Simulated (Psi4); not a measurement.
**SiCNClF2 (SMILES N#C[Si](F)(F)Cl): wB97X-V/cc-pVDZ**

What is the vertical ionisation energy of SiCNClF2 at wB97X-V/cc-pVDZ? 

The calculation is run with Psi4 1.11.

3 further runs of the same task are left out: 2 that didn't finish, 1 set aside as unsound or not needed.

## (1) The structure to begin with

SiCNClF2 has 6 atoms, charge 0, and is taken as a singlet. SMILES: `N#C[Si](F)(F)Cl`. The coordinates come from a PBE0-D4/def2-TZVP relaxation.

Bond lengths: N1–C2 1.150 Å, C2–Si3 1.827 Å, Si3–F4 1.567 Å, Si3–F5 1.567 Å, Si3–Cl6 1.998 Å. Angles: N1–C2–Si3 179.1°, C2–Si3–F4 108.2°, C2–Si3–F5 108.2°, C2–Si3–Cl6 110.3°, F4–Si3–F5 108.8°, F4–Si3–Cl6 110.6°, F5–Si3–Cl6 110.6°.

## (2) A single-point energy at wB97X-V/cc-pVDZ

File input.inp:

```
memory 2200 MB

molecule {
  0 1
  N      1.925400    -1.092200     1.077400
  C      1.030100    -0.609300     0.540000
  Si    -0.394400     0.176700    -0.290300
  F     -1.487900    -0.920300    -0.527700
  F      0.087600     0.719200    -1.679000
  Cl    -1.118900     1.661900     0.833400
  symmetry c1
}

set basis cc-pVDZ
set reference rks
set puream true
set e_convergence 1e-09
set d_convergence 1e-08
set scf_type pk
set dft_radial_points 99
set dft_spherical_points 590

energy("wb97x-v")
print_variables()
```

The run is started by

```
psi4 -i input.inp -o input.out -n 1
```

input.out (excerpt; [...] marks lines left out):

```text
[...]
  Running in c1 symmetry.
[...]
  Nuclear repulsion =  351.977762816507550
[...]
  Multiplicity = 1
[...]
  Nalpha       = 31
  Nbeta        = 31
[...]
    Number of basis functions: 92
[...]
   @RKS iter   1: -1042.06327436222023   -7.37196e-01   6.03237e-03 DIIS/ADIIS
[...]
   @RKS iter  12: -1042.18956543201512   -5.45697e-12   6.81937e-09 DIIS
[...]
    Orbital Energies [Eh]
    ---------------------
    Doubly Occupied:
       1A   -101.572282     2A    -66.329740     3A    -24.821804
       4A    -24.821767     5A    -14.468897     6A    -10.337046
       7A     -9.604064     8A     -7.357086     9A     -7.350258
      10A     -7.350253    11A     -5.558689    12A     -3.910712
      13A     -3.909794    14A     -3.907933    15A     -1.389271
      16A     -1.367569    17A     -1.071889    18A     -1.013743
      19A     -0.765936    20A     -0.676494    21A     -0.655222
      22A     -0.635460    23A     -0.594504    24A     -0.591389
      25A     -0.575924    26A     -0.550113    27A     -0.504638
      28A     -0.495451    29A     -0.489692    30A     -0.478684
      31A     -0.471584
[...]
  @RKS Final Energy: -1042.18956543201512
   => Energetics <=
    Nuclear Repulsion Energy =            351.9777628165075498
    One-Electron Energy =               -2139.7444997846232582
    Two-Electron Energy =                 806.2591027757789561
    DFT Exchange-Correlation Energy =     -60.9371785298011943
    Empirical Dispersion Energy =           0.0000000000000000
    VV10 Nonlocal Energy =                  0.2552472901230071
    Total Energy =                      -1042.1895654320151152
[...]
 Multipole Moments:
 ------------------------------------------------------------------------------------
     Multipole            Electronic (a.u.)      Nuclear  (a.u.)        Total (a.u.)
 ------------------------------------------------------------------------------------
 L = 1.  Multiply by 2.5417464519 to convert [e a0] to [Debye]
 Dipole X            :         -2.0574180            1.5101730           -0.5472451
 Dipole Y            :          0.9467293           -0.5214814            0.4252479
 Dipole Z            :         -1.4677723            1.3238881           -0.1438842
 Magnitude           :                                                    0.7078246
[...]
```

Run time: 1.9 min. Hardware: 1 thread of AMD EPYC 7R43 (Zen 3), shared host; peak memory 1.2 GiB.

## (3) The doublet cation

File input.in:

```
memory 2200 mb

molecule system {
  1 2
  N      1.925400    -1.092200     1.077400
  C      1.030100    -0.609300     0.540000
  Si    -0.394400     0.176700    -0.290300
  F     -1.487900    -0.920300    -0.527700
  F      0.087600     0.719200    -1.679000
  Cl    -1.118900     1.661900     0.833400
  symmetry c1
}

set {
  reference uks
  puream true
  e_convergence 1e-09
  d_convergence 1e-08
  scf_type pk
  dft_radial_points 99
  dft_spherical_points 590
  maxiter 100
}

e_tot = energy("wb97x-v/cc-pVDZ")
```

The run is started by

```
psi4 -i input.in -o input.out -n 1
```

input.out (excerpt; [...] marks lines left out):

```text
[...]
  Running in c1 symmetry.
[...]
  Nuclear repulsion =  351.977762816507550
[...]
  Multiplicity = 2
[...]
  Nalpha       = 31
  Nbeta        = 30
[...]
    Number of basis functions: 92
[...]
   @UKS iter   1: -1041.52062382216036   -1.94545e-01   6.58541e-03 DIIS/ADIIS
[...]
   @UKS iter  28: -1041.70657814698984   -1.84173e-11   7.97936e-09 DIIS
[...]
   @S^2 Observed:                7.707322167E-01
[...]
    Orbital Energies [Eh]
    ---------------------
    Alpha Occupied:
       1A   -101.868985     2A    -66.551385     3A    -25.015356
       4A    -25.015320     5A    -14.756915     6A    -10.619413
       7A     -9.897855     8A     -7.654839     9A     -7.647237
      10A     -7.640459    11A     -5.780555    12A     -4.131898
      13A     -4.131602    14A     -4.130482    15A     -1.580584
      16A     -1.558134    17A     -1.362046    18A     -1.293850
      19A     -0.999175    20A     -0.888141    21A     -0.851513
      22A     -0.846024    23A     -0.795191    24A     -0.792297
      25A     -0.785028    26A     -0.771884    27A     -0.769494
      28A     -0.761637    29A     -0.747220    30A     -0.743334
      31A     -0.733396
[...]
  @UKS Final Energy: -1041.70657814698984
   => Energetics <=
    Nuclear Repulsion Energy =            351.9777628165075498
    One-Electron Energy =               -2124.9008076384106971
    Two-Electron Energy =                 791.6947674066431091
    DFT Exchange-Correlation Energy =     -60.7309056326207468
    Empirical Dispersion Energy =           0.0000000000000000
    VV10 Nonlocal Energy =                  0.2526049008908565
    Total Energy =                      -1041.7065781469898411
[...]
 Multipole Moments:
 ------------------------------------------------------------------------------------
     Multipole            Electronic (a.u.)      Nuclear  (a.u.)        Total (a.u.)
 ------------------------------------------------------------------------------------
 L = 1.  Multiply by 2.5417464519 to convert [e a0] to [Debye]
 Dipole X            :         -1.3407369            1.5101730            0.1694361
 Dipole Y            :          1.0967190           -0.5214814            0.5752376
 Dipole Z            :         -0.2733673            1.3238881            1.0505208
 Magnitude           :                                                    1.2096283
[...]
```

It took 4.5 min on 1 thread of AMD EPYC 7R43 (Zen 3), shared host; peak memory 1.2 GiB.

## (4) What came out

At wB97X-V/cc-pVDZ:

| quantity | value |
| --- | --- |
| singlet SiCNClF2: total energy | -1042.18957 Eh |
| singlet SiCNClF2: dipole moment | 1.80 D |
| singlet SiCNClF2: HOMO energy | -12.83 eV |
| singlet SiCNClF2: LUMO energy | 1.17 eV |
| singlet SiCNClF2: HOMO–LUMO gap | 14.00 eV |
| doublet cation: total energy | -1041.70658 Eh |
| doublet cation: HOMO energy (highest over α and β) | -18.59 eV |
| doublet cation: LUMO energy (lowest over α and β) | -13.44 eV |
| doublet cation: ⟨S²⟩ | 0.771 |
| vertical ionisation energy (to the doublet cation) | 13.143 eV |

In words: The vertical ionisation energy comes to 13.14 eV (303 kcal/mol). The negative HOMO energy of the first species, 12.83 eV, lies 0.31 eV below that difference.
